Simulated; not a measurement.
GeH2O, SMILES [OH][GeH], a search for lower mean-field states

Program: the DFT code, driven from Python.

At the Python prompt:
```pycon
>>> import dft as az
>>> import numpy as np
>>> BASIS_SET = "def2-SVP"
>>> XC = "hf"
>>> GEOMETRY = """
... O    -0.10380   -0.79950    0.60770
... Ge    0.32800    0.54360   -0.53310
... H     0.62890   -1.30760    0.68480
... H    -0.79760    1.50320   -0.77970
... """
>>> molecule = az.Crystal.molecule()
>>> for line in GEOMETRY.strip().splitlines():
...     symbol, *xyz = line.split()
...     molecule = molecule.atom(symbol, [float(v) for v in xyz])
...
>>> symbols = [site.symbol for site in molecule.cartesian_sites]
>>> start = np.array([site.position_ang for site in molecule.cartesian_sites])
>>> for factor in [1.0, 1.5]:
...     xyz = (start - start.mean(axis=0)) * factor
...     scaled = az.Crystal.molecule()
...     for symbol, place in zip(symbols, xyz):
...         scaled = scaled.atom(symbol, place.tolist())
...     calc = (
...         scaled.calculation()
...         .basis(gaussian=BASIS_SET)
...         .functional(XC)
...         .spin("collinear")
...     )
...     for search in ("off", "standard"):
...         try:
...             r = calc.scf(lower_state_search=search).run().report
...         except az.DftError as error:
...             print(f"x{factor} search {search}: {type(error).__name__}")
...             continue
...         state = r["mean_field"]["state"]
...         print(f"all distances x{factor}, search {search:8s} E = {r['free_energy_ev']:.5f} eV  <S^2> = {abs(state['spin_squared']):.3f}  other states met: {len(r['mean_field']['others'])}")
...
all distances x1.0, search off      E = -58532.78198 eV  <S^2> = 0.000  other states met: 0
all distances x1.0, search standard E = -58532.80534 eV  <S^2> = 0.209  other states met: 2
all distances x1.5, search off      E = -58525.91292 eV  <S^2> = 0.000  other states met: 0
all distances x1.5, search standard E = -58527.46238 eV  <S^2> = 1.506  other states met: 11
```

The settings weren't tested for convergence. The count of other states can hold repeated and symmetry-equivalent ends of the search; scaling all distances is a test, and for more than two atoms no physical path. The structure is a rough, unrelaxed start. The expectation value of S² is noticeably off S(S+1) in at least one run, so that state is spin-contaminated. Timing: 16 s on 1 thread of Arm Neoverse V1, with other jobs on the host, peak memory 0.2 GiB.
